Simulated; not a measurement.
# ReF3 (ReO3 type): the equilibrium volume, part 2 of 2

At what volume is ReF3 (ReO3 type) free of pressure? The cell was built by placing the elements on the sites of a structure type; the runs don't test whether it is the stable form.

DFT PBE, scalar-relativistic, plane waves, PAW. Earlier steps stand in the parts before.

## Step 4: Stepping to 16.927 Å³/atom

The input, input.yaml:

```yaml
crystal:
  lattice:
    - [4.0758140426, 0.0, 0.0]
    - [0.0, 4.0758140426, 0.0]
    - [0.0, 0.0, 4.0758140426]
  atoms:
    - { symbol: Re, position: [0.0, 0.0, 0.0], spin: 1.12 }
    - { symbol: F, position: [0.5, 0.0, 0.0] }
    - { symbol: F, position: [0.0, 0.0, 0.5] }
    - { symbol: F, position: [0.0, 0.5, 0.0] }
basis:
  ecutwfc: 420
  ecutrho_ratio: 4
kpoints:
  mp_grid: { grid: [10, 10, 10] }
hamiltonian:
  xc: pbe
scf:
  occupations: { method: gaussian, width: 0.05 }
output:
  forces: true
  stress: true
  eigenvalues: true
  populations: true
magnetization:
  spin_polarized: true
```

Launch:

```bash
dft run input.yaml --threads 2 --pin off --max-ram 2662MiB --backend cpu --events-out ev --progress --plain --runs-dir out
```

The program printed:

```text
Warning: RAYON_NUM_THREADS=2 ignored (pool sized by the plan → 2); use --threads N
Engine: dft, aarch64-unknown-linux-gnu
Pseudopotentials: kind: paw
Pseudopotential: Re, paw, valence charge 15, recommended cutoff 420 eV (normal), Re.paw
Pseudopotential: F, paw, valence charge 7, recommended cutoff 420 eV (normal), F.paw
Functional definition: PBE
  parameter kappa = 0.804
  parameter beta = 0.06672455060314922
  exchange = pbe_x(kappa = kappa, mu = beta*pi^2/3)
  correlation = pbe_c(beta = beta)
Crystal: 4 atoms, lattice volume = 67.708 Å³
Basis set: ecut = 420 eV, 1357 PW (Γ), exchange–correlation on 60×60×60 points (8 copies of the dense FFT grid, shifted against one another)
Bands: 23, of which v1, the nominal top of the filled ones, is band 18 counted from 1 (17 counted from 0)
Symmetry: 48 space group operations
Space group: Pm-3m (ITA 221), of the structure as read, at distance tolerance 4.1e-5 Å
Magnetic group: BNS 221.92 (UNI 1594), of the structure as read, at distance tolerance 4.1e-5 Å
k-points: 56 of 1000
Non-local potential: Re, projectors of the file, l = 0: 3, l = 1: 2, l = 2: 2, l = 3: 1
Non-local potential: F, projectors of the file, l = 0: 2, l = 1: 2, l = 2: 1
PAW form: soft (Blöchl's): semilocal exchange-correlation on the pseudo side does not see the compensation charge
PAW one-centre angular grid: Re, 590 points (default); XC on 64 Gauss nodes
PAW one-centre angular grid: F, 110 points (default); XC on 64 Gauss nodes
Initial density: superposition of atomic densities (chi_scale 0.1, normalization cell, long waves kept (reshape's long-wave potential 0.03 eV rms))
Starting moments: Σ|m| = 1.12 μB on 1 of 4 sites
Initial wavefunctions: pseudopotential atomic-orbital guess
Functional: x = pbe(κ = 0.804, μ = 0.2195149727645171), c = pbe(β = 0.06672455060314922)
SCF iter   1: F=—  HF=-13292.305290 eV  |F-HF|=—  |Δ(HF+E_count)|=         —  Δρ=7.34e-2 (↑7.34e-2 ↓6.39e-2)  dr2=1.11e1  dr2_m=1.56e-1  M=1.557 μB ∫|m|=1.571 μB  β_m=0.30  ethr=3.10e-3  ⟨swp⟩=6.2  Hψ=11547  notcnv=0
Mixer restart at iter 1: flushing history
preconditioner: auto → none  [metal: Δε(μ)=0.011 eV  Ē_g=12.519 eV  σ=0.050 eV  W_gap=0.13  n_scr=18 (ndim 8)  ℏωp=23.9 eV  f_vac=0.263  D(μ)=4.44/eV (n_scr^D=32)  sad-step TF]
SCF iter   2: F=—  HF=-13291.098109 eV  |F-HF|=—  |Δ(HF+E_count)|=    1.21e0  Δρ=4.69e-2 (↑4.69e-2 ↓2.67e-2)  dr2=3.39e0  dr2_m=1.55e-1  M=1.779 μB ∫|m|=1.793 μB  β_m=0.45  ethr=3.10e-3  ⟨swp⟩=3.4  Hψ=5663  notcnv=0  defer=68
SCF iter   3: F=—  HF=-13290.350286 eV  |F-HF|=—  |Δ(HF+E_count)|=   7.48e-1  Δρ=1.61e-2 (↑1.61e-2 ↓5.26e-3)  dr2=1.03e-1  dr2_m=3.77e-2  M=1.905 μB ∫|m|=1.919 μB  β_m=0.52  ethr=3.10e-3  ⟨swp⟩=3.0  Hψ=6042  notcnv=0  defer=64
SCF iter   4: F=—  HF=-13290.391612 eV  |F-HF|=—  |Δ(HF+E_count)|=   4.13e-2  Δρ=6.59e-3 (↑6.59e-3 ↓3.61e-3)  dr2=1.16e-2  dr2_m=1.13e-2  M=1.995 μB ∫|m|=2.011 μB  β_m=0.68  ethr=2.85e-4  ⟨swp⟩=2.1  Hψ=4207  notcnv=0  defer=70
SCF iter   5: F=—  HF=-13290.411850 eV  |F-HF|=—  |Δ(HF+E_count)|=         —  Δρ=6.35e-4 (↑6.35e-4 ↓6.16e-4)  dr2=2.11e-4  dr2_m=1.58e-4  M=2.000 μB ∫|m|=2.019 μB  β_m=0.68  ethr=3.22e-5  ⟨swp⟩=2.0  Hψ=5087  notcnv=0  defer=70
Mixer restart at iter 5: flushing history
SCF iter   6: F=—  HF=-13290.412309 eV  |F-HF|=—  |Δ(HF+E_count)|=   4.59e-4  Δρ=2.74e-4 (↑2.74e-4 ↓2.26e-4)  dr2=1.90e-5  dr2_m=2.69e-5  M=2.000 μB ∫|m|=2.019 μB  β_m=0.84  ethr=5.86e-7  ⟨swp⟩=2.2  Hψ=4112  notcnv=0  defer=70
SCF iter   7: F=—  HF=-13290.413775 eV  |F-HF|=—  |Δ(HF+E_count)|=   1.47e-3  Δρ=5.68e-5 (↑5.68e-5 ↓4.05e-5)  dr2=6.42e-6  dr2_m=2.59e-7  M=2.000 μB ∫|m|=2.019 μB  β_m=0.73  ethr=5.27e-8  ⟨swp⟩=2.0  Hψ=4607  notcnv=0  defer=70
SCF iter   8: F=—  HF=-13290.413776 eV  |F-HF|=—  |Δ(HF+E_count)|=   1.27e-6  Δρ=2.66e-5 (↑2.00e-5 ↓2.66e-5)  dr2=5.86e-7  dr2_m=4.29e-8  M=2.000 μB ∫|m|=2.019 μB  β_m=0.69  ethr=1.78e-8  ⟨swp⟩=2.0  Hψ=4483  notcnv=0  defer=70
SCF iter   9: F=—  HF=-13290.413776 eV  |F-HF|=—  |Δ(HF+E_count)|=   5.57e-8  Δρ=8.98e-6 (↑8.98e-6 ↓5.89e-6)  dr2=5.82e-8  dr2_m=8.69e-9  M=2.000 μB ∫|m|=2.019 μB  β_m=0.65  ethr=1.63e-9  ⟨swp⟩=2.0  Hψ=4078  notcnv=0  defer=70
SCF iter  10: F=-13290.413776 eV  HF=-13290.413776 eV  |F-HF|=4.46e-10  |Δ(HF+E_count)|=   7.92e-9  Δρ=1.88e-6 (↑1.88e-6 ↓1.23e-6)  dr2=1.38e-9  dr2_m=9.32e-10  M=2.000 μB ∫|m|=2.019 μB  ethr=1.62e-10  ⟨swp⟩=4.0  Hψ=9597  notcnv=0
SCF 1 converged in 10 iterations: F = -13290.413776 eV  dr2 = 1.38e-9
SCF converged after 10 iterations
Magnetization: 2.0000 μB (19.0000 up, 17.0000 down)
Absolute magnetization: 2.0219 μB (∫|ρ↑−ρ↓|, with the PAW one-centre terms)
Spin contamination: 0.0021 ħ² per cell (⟨S²⟩ above its minimum at these occupations)
Per-site moments (μB) at R_I (Å): [(1.0314533967984736, 0.8406366462862501), (0.09001416234019634, 0.8406366462862501), (0.09001416234019603, 0.8406366462862501), (0.09001416234019599, 0.8406366462862501)]
Free energy (F): -13290.413776 eV
Harris-Foulkes:  -13290.413776 eV  (|F-HF|=4.46e-10)
Internal energy: -13290.410526 eV  (E = F + TS)
E sigma→0 (E₀):  -13290.412151 eV
Entropy (-TS):   -0.003249 eV (-0.812 meV/atom)
Fermi energy:    6.538469 eV
--- Per-component energies (eV) ---
  E_band       = -483.644409
  E_kinetic    = 1153.767219
  E_local      = -4125.432098  (includes V_loc(G=0)·N_el)
  E_nonlocal   = 275.172278
  E_hartree    = 1578.541084
  E_xc         = -636.817702
  E_vxc        = -602.407544  (∫ρ·V_xc dr)
  E_paw        = -9261.888256  (= ΣΔE_a)
  E_vpaw       = -341.831656  (= ΣTr[D̂ρ^β])
  E_aug_tail   = 0.006207  (compensation charges beyond the density's cutoff)
  E_ewald      = -2273.759259
  E_smearing   = -0.003249  (= −TS)
  E_closure    = -0.000000  (closes the sum)
  Σ components = -13290.413776   (vs F -13290.413776, Δ=0.00e0)
--- Forces (eV/Å), atoms counted from 1 ---
  atom   1  Re    -0.00000000     0.00000000     0.00000000
  atom   2  F      0.00000000    -0.00000000    -0.00000000
  atom   3  F      0.00000000     0.00000000     0.00000000
  atom   4  F      0.00000000     0.00000000    -0.00000000
  max |Σ_I F_I| component: 3.34e-29 eV/Å
--- Stress (GPa, compression-positive) ---
       -0.252785      -0.000000       0.000000
       -0.000000      -0.252785       0.000000
        0.000000       0.000000      -0.252785
  P = ⅓ Tr σ = -0.2528 GPa (-2.528 kbar)
--- Band table (eV; the first three rows and the last of 112) ---
  k-point 0 ↑: bands = ["-75.1935", "-37.2528", "-37.2528", "-37.2528", "-19.7808", "-19.4251", "-19.4251", "-1.6576", "-1.6576", "-1.6576", "-0.1173", "-0.1173", "-0.1173", "-0.0247", "-0.0247", "-0.0247", "4.1774", "4.1774", "4.1774", "6.6527", "6.6527", "7.6137", "14.0902"]
  k-point 1 ↑: bands = ["-75.1935", "-37.2563", "-37.2527", "-37.2527", "-19.7613", "-19.4247", "-19.4038", "-1.8691", "-1.6490", "-1.6490", "-0.2210", "-0.1731", "-0.1731", "-0.0558", "-0.0558", "-0.0340", "4.1803", "4.3151", "4.3151", "6.6553", "6.9102", "7.7969", "14.0071"]
  k-point 2 ↑: bands = ["-75.1935", "-37.2656", "-37.2524", "-37.2524", "-19.7195", "-19.4237", "-19.3369", "-2.4292", "-1.6232", "-1.6232", "-0.3969", "-0.3727", "-0.3727", "-0.0680", "-0.0680", "-0.0583", "4.1880", "4.6609", "4.6609", "6.6619", "7.3238", "8.4688", "13.6476"]
  k-point 55 ↓: bands = ["-74.4021", "-36.2674", "-36.2674", "-36.2674", "-18.9263", "-18.9263", "-18.9263", "-3.7624", "-3.4537", "-3.4537", "-1.6245", "-1.6245", "-1.6245", "0.7346", "0.7346", "0.7346", "7.7862", "7.7862", "7.7862", "11.4664", "11.4664", "12.9226", "15.2698"]
--- Löwdin populations: 4 sites ---
  site symbol       q [e]    m [muB]
     0     Re     13.5370     1.6956
     1      F      7.4476     0.0916
     2      F      7.4476     0.0916
     3      F      7.4476     0.0916
  spilling = 0.003341 (of n_electrons = 36.000000)
```

Run time: 5.7 s. Hardware: 2 threads of Arm Neoverse V2, shared host; peak memory 0.42 GiB.

Result: volume 16.927 Å³/atom, pressure -0.25 GPa, no gap, spin moments in the atoms' spheres Re 1.03; F 0.09 μB.

## Step 5: Next volume: 16.889 Å³/atom

Edit input.yaml of step 4 so:

```diff
@@ -2,7 +2,7 @@
   lattice:
-    - [4.0758140426, 0.0, 0.0]
-    - [0.0, 4.0758140426, 0.0]
-    - [0.0, 0.0, 4.0758140426]
+    - [4.0727436752, 0.0, 0.0]
+    - [0.0, 4.0727436752, 0.0]
+    - [0.0, 0.0, 4.0727436752]
   atoms:
-    - { symbol: Re, position: [0.0, 0.0, 0.0], spin: 1.12 }
+    - { symbol: Re, position: [0.0, 0.0, 0.0], spin: 1.13 }
     - { symbol: F, position: [0.5, 0.0, 0.0] }
```

Launch:

```bash
dft run input.yaml --threads 2 --pin off --max-ram 2662MiB --backend cpu --events-out ev --progress --plain --runs-dir out
```

The program printed:

```text
Warning: RAYON_NUM_THREADS=2 ignored (pool sized by the plan → 2); use --threads N
Engine: dft, aarch64-unknown-linux-gnu
Pseudopotentials: kind: paw
Pseudopotential: Re, paw, valence charge 15, recommended cutoff 420 eV (normal), Re.paw
Pseudopotential: F, paw, valence charge 7, recommended cutoff 420 eV (normal), F.paw
Functional definition: PBE
  parameter kappa = 0.804
  parameter beta = 0.06672455060314922
  exchange = pbe_x(kappa = kappa, mu = beta*pi^2/3)
  correlation = pbe_c(beta = beta)
Crystal: 4 atoms, lattice volume = 67.556 Å³
Basis set: ecut = 420 eV, 1357 PW (Γ), exchange–correlation on 60×60×60 points (8 copies of the dense FFT grid, shifted against one another)
Bands: 23, of which v1, the nominal top of the filled ones, is band 18 counted from 1 (17 counted from 0)
Symmetry: 48 space group operations
Space group: Pm-3m (ITA 221), of the structure as read, at distance tolerance 4.1e-5 Å
Magnetic group: BNS 221.92 (UNI 1594), of the structure as read, at distance tolerance 4.1e-5 Å
k-points: 56 of 1000
Non-local potential: Re, projectors of the file, l = 0: 3, l = 1: 2, l = 2: 2, l = 3: 1
Non-local potential: F, projectors of the file, l = 0: 2, l = 1: 2, l = 2: 1
PAW form: soft (Blöchl's): semilocal exchange-correlation on the pseudo side does not see the compensation charge
PAW one-centre angular grid: Re, 590 points (default); XC on 64 Gauss nodes
PAW one-centre angular grid: F, 110 points (default); XC on 64 Gauss nodes
Initial density: superposition of atomic densities (chi_scale 0.1, normalization cell, long waves kept (reshape's long-wave potential 0.03 eV rms))
Starting moments: Σ|m| = 1.13 μB on 1 of 4 sites
Initial wavefunctions: pseudopotential atomic-orbital guess
Functional: x = pbe(κ = 0.804, μ = 0.2195149727645171), c = pbe(β = 0.06672455060314922)
SCF iter   1: F=—  HF=-13292.300715 eV  |F-HF|=—  |Δ(HF+E_count)|=         —  Δρ=7.32e-2 (↑7.32e-2 ↓6.40e-2)  dr2=1.10e1  dr2_m=1.52e-1  M=1.549 μB ∫|m|=1.563 μB  β_m=0.30  ethr=3.10e-3  ⟨swp⟩=6.1  Hψ=11546  notcnv=0
Mixer restart at iter 1: flushing history
preconditioner: auto → none  [metal: Δε(μ)=0.008 eV  Ē_g=12.542 eV  σ=0.050 eV  W_gap=0.09  n_scr=18 (ndim 8)  ℏωp=23.9 eV  f_vac=0.261  D(μ)=4.44/eV (n_scr^D=56)  sad-step TF]
SCF iter   2: F=—  HF=-13291.100357 eV  |F-HF|=—  |Δ(HF+E_count)|=    1.20e0  Δρ=4.69e-2 (↑4.69e-2 ↓2.68e-2)  dr2=3.40e0  dr2_m=1.54e-1  M=1.779 μB ∫|m|=1.792 μB  β_m=0.45  ethr=3.10e-3  ⟨swp⟩=3.3  Hψ=5642  notcnv=0  defer=68
SCF iter   3: F=—  HF=-13290.355706 eV  |F-HF|=—  |Δ(HF+E_count)|=   7.45e-1  Δρ=1.64e-2 (↑1.64e-2 ↓5.42e-3)  dr2=1.02e-1  dr2_m=4.19e-2  M=1.934 μB ∫|m|=1.948 μB  β_m=0.52  ethr=3.10e-3  ⟨swp⟩=3.0  Hψ=6076  notcnv=0  defer=64
SCF iter   4: F=—  HF=-13290.392527 eV  |F-HF|=—  |Δ(HF+E_count)|=   3.68e-2  Δρ=6.26e-3 (↑6.26e-3 ↓3.23e-3)  dr2=1.11e-2  dr2_m=9.38e-3  M=1.996 μB ∫|m|=2.012 μB  β_m=0.67  ethr=2.82e-4  ⟨swp⟩=2.1  Hψ=4205  notcnv=0  defer=70
SCF iter   5: F=—  HF=-13290.411759 eV  |F-HF|=—  |Δ(HF+E_count)|=         —  Δρ=6.96e-4 (↑6.96e-4 ↓6.53e-4)  dr2=2.23e-4  dr2_m=1.97e-4  M=2.000 μB ∫|m|=2.019 μB  β_m=0.67  ethr=3.10e-5  ⟨swp⟩=2.0  Hψ=5073  notcnv=0  defer=70
Mixer restart at iter 5: flushing history
SCF iter   6: F=—  HF=-13290.412349 eV  |F-HF|=—  |Δ(HF+E_count)|=   5.90e-4  Δρ=3.08e-4 (↑3.08e-4 ↓2.42e-4)  dr2=2.10e-5  dr2_m=3.38e-5  M=2.000 μB ∫|m|=2.019 μB  β_m=0.84  ethr=6.19e-7  ⟨swp⟩=2.3  Hψ=4087  notcnv=0  defer=70
SCF iter   7: F=—  HF=-13290.413838 eV  |F-HF|=—  |Δ(HF+E_count)|=   1.49e-3  Δρ=6.25e-5 (↑6.25e-5 ↓4.84e-5)  dr2=8.80e-6  dr2_m=3.18e-7  M=2.000 μB ∫|m|=2.019 μB  β_m=0.72  ethr=5.82e-8  ⟨swp⟩=2.0  Hψ=4605  notcnv=0  defer=70
SCF iter   8: F=—  HF=-13290.413839 eV  |F-HF|=—  |Δ(HF+E_count)|=   1.08e-6  Δρ=2.58e-5 (↑2.13e-5 ↓2.58e-5)  dr2=5.91e-7  dr2_m=3.79e-8  M=2.000 μB ∫|m|=2.019 μB  β_m=0.69  ethr=2.44e-8  ⟨swp⟩=2.0  Hψ=4395  notcnv=0  defer=70
SCF iter   9: F=—  HF=-13290.413839 eV  |F-HF|=—  |Δ(HF+E_count)|=   5.75e-8  Δρ=9.68e-6 (↑9.68e-6 ↓6.94e-6)  dr2=7.90e-8  dr2_m=9.93e-9  M=2.000 μB ∫|m|=2.019 μB  β_m=0.66  ethr=1.64e-9  ⟨swp⟩=2.0  Hψ=4104  notcnv=0  defer=70
SCF iter  10: F=—  HF=-13290.413839 eV  |F-HF|=—  |Δ(HF+E_count)|=   1.47e-8  Δρ=2.27e-6 (↑2.27e-6 ↓1.44e-6)  dr2=2.72e-9  dr2_m=1.08e-9  M=2.000 μB ∫|m|=2.019 μB  β_m=0.75  ethr=2.19e-10  ⟨swp⟩=2.0  Hψ=3858  notcnv=0  defer=70
SCF iter  11: F=-13290.413839 eV  HF=-13290.413839 eV  |F-HF|=2.55e-11  |Δ(HF+E_count)|=  2.04e-10  Δρ=4.57e-7 (↑4.57e-7 ↓3.02e-7)  dr2=3.21e-11  dr2_m=7.37e-11  M=2.000 μB ∫|m|=2.019 μB  ethr=7.55e-12  ⟨swp⟩=3.1  Hψ=8225  notcnv=0
SCF 1 converged in 11 iterations: F = -13290.413839 eV  dr2 = 3.21e-11
SCF converged after 11 iterations
Magnetization: 1.9999 μB (19.0000 up, 17.0000 down)
Absolute magnetization: 2.0217 μB (∫|ρ↑−ρ↓|, with the PAW one-centre terms)
Spin contamination: 0.0020 ħ² per cell (⟨S²⟩ above its minimum at these occupations)
Per-site moments (μB) at R_I (Å): [(1.0298631917511354, 0.84000338301), (0.09020573668071484, 0.84000338301), (0.09020573668071494, 0.84000338301), (0.09020573668071491, 0.84000338301)]
Free energy (F): -13290.413839 eV
Harris-Foulkes:  -13290.413839 eV  (|F-HF|=2.55e-11)
Internal energy: -13290.410594 eV  (E = F + TS)
E sigma→0 (E₀):  -13290.412217 eV
Entropy (-TS):   -0.003245 eV (-0.811 meV/atom)
Fermi energy:    6.572104 eV
--- Per-component energies (eV) ---
  E_band       = -482.839662
  E_kinetic    = 1153.945107
  E_local      = -4122.946597  (includes V_loc(G=0)·N_el)
  E_nonlocal   = 275.181763
  E_hartree    = 1577.653885
  E_xc         = -636.866195
  E_vxc        = -602.472591  (∫ρ·V_xc dr)
  E_paw        = -9261.911366  (= ΣΔE_a)
  E_vpaw       = -341.860988  (= ΣTr[D̂ρ^β])
  E_aug_tail   = 0.006213  (compensation charges beyond the density's cutoff)
  E_ewald      = -2275.473405
  E_smearing   = -0.003245  (= −TS)
  E_closure    = -0.000000  (closes the sum)
  Σ components = -13290.413839   (vs F -13290.413839, Δ=0.00e0)
--- Forces (eV/Å), atoms counted from 1 ---
  atom   1  Re     0.00000000     0.00000000    -0.00000000
  atom   2  F      0.00000000    -0.00000000    -0.00000000
  atom   3  F      0.00000000     0.00000000    -0.00000000
  atom   4  F      0.00000000     0.00000000    -0.00000000
  max |Σ_I F_I| component: 3.41e-29 eV/Å
--- Stress (GPa, compression-positive) ---
        0.000166      -0.000000      -0.000000
       -0.000000       0.000166       0.000000
        0.000000       0.000000       0.000166
  P = ⅓ Tr σ = 0.0002 GPa (0.002 kbar)
--- Band table (eV; the first three rows and the last of 112) ---
  k-point 0 ↑: bands = ["-75.1583", "-37.2194", "-37.2194", "-37.2194", "-19.7668", "-19.4098", "-19.4098", "-1.6388", "-1.6388", "-1.6388", "-0.0990", "-0.0990", "-0.0990", "-0.0067", "-0.0067", "-0.0067", "4.2075", "4.2075", "4.2075", "6.6948", "6.6948", "7.6477", "14.1360"]
  k-point 1 ↑: bands = ["-75.1582", "-37.2230", "-37.2193", "-37.2193", "-19.7471", "-19.4094", "-19.3884", "-1.8508", "-1.6302", "-1.6302", "-0.2032", "-0.1551", "-0.1551", "-0.0377", "-0.0377", "-0.0161", "4.2105", "4.3458", "4.3458", "6.6974", "6.9529", "7.8312", "14.0520"]
  k-point 2 ↑: bands = ["-75.1582", "-37.2323", "-37.2190", "-37.2190", "-19.7052", "-19.4084", "-19.3208", "-2.4124", "-1.6044", "-1.6044", "-0.3799", "-0.3554", "-0.3554", "-0.0499", "-0.0499", "-0.0405", "4.2182", "4.6929", "4.6929", "6.7040", "7.3666", "8.5049", "13.6893"]
  k-point 55 ↓: bands = ["-74.3669", "-36.2347", "-36.2347", "-36.2347", "-18.9073", "-18.9073", "-18.9073", "-3.7480", "-3.4421", "-3.4421", "-1.6123", "-1.6123", "-1.6123", "0.7551", "0.7551", "0.7551", "7.8254", "7.8254", "7.8254", "11.5196", "11.5196", "12.9457", "15.3103"]
--- Löwdin populations: 4 sites ---
  site symbol       q [e]    m [muB]
     0     Re     13.5383     1.6949
     1      F      7.4471     0.0918
     2      F      7.4471     0.0918
     3      F      7.4471     0.0918
  spilling = 0.003342 (of n_electrons = 36.000000)
```

It took 5.9 s on 2 threads of Arm Neoverse V2, shared host; peak memory 0.42 GiB.

In short: volume 16.889 Å³/atom, pressure 0.00 GPa, a metal on this mesh, spin moments in the atoms' spheres Re 1.03; F 0.09 μB.

## Step 6: Pressure against volume so far

```
step  level      mesh  relaxed  volume (Å³/atom)  pressure (GPa)
   2    PBE  10×10×10  nothing            15.059           15.26
   3    PBE  10×10×10  nothing            16.591            2.08
   4    PBE  10×10×10  nothing            16.927           -0.25
   5    PBE  10×10×10  nothing            16.889            0.00
```

How the cell compares, before and after:

| cell as typed | before | after | change |
| --- | --- | --- | --- |
| a (Å) | 3.920 | 4.073 | +3.9 % |
| b (Å) | 3.920 | 4.073 | +3.9 % |
| c (Å) | 3.920 | 4.073 | +3.9 % |
| volume (Å³/atom) | 15.059 | 16.889 | +12.2 % |
| shortest distance (Å) | 1.960 | 2.036 | +3.9 % |
| space group | Pm-3m | Pm-3m | same |

## Step 7: What came out

The summary covers parts 1 to 2. Changes of volume or cell count from the first structure of part 1.

```
               quantity                                                                      value
                 volume                                                             16.889 Å³/atom
               pressure                                                                   0.00 GPa
      conventional cell  a = 4.073 Å, b = 4.073 Å, c = 4.073 Å, α = 90.00°, β = 90.00°, γ = 90.00°
        gap on the mesh                                                               none (metal)
spin moments in spheres                                                         Re 1.03; F 0.09 μB
```

What this shows: Over the 4 runs shown the cell moved from 15.06 to 16.89 Å³/atom, a change of +12.2 %, where the pressure is zero within 0.01 GPa. The largest moment went from 0.71 to 1.03 μB on the way, so the electronic state changed with volume. Spin–orbit coupling is left out, though the cell holds Re; in elements this heavy it can shift levels and gaps by tenths of an eV.
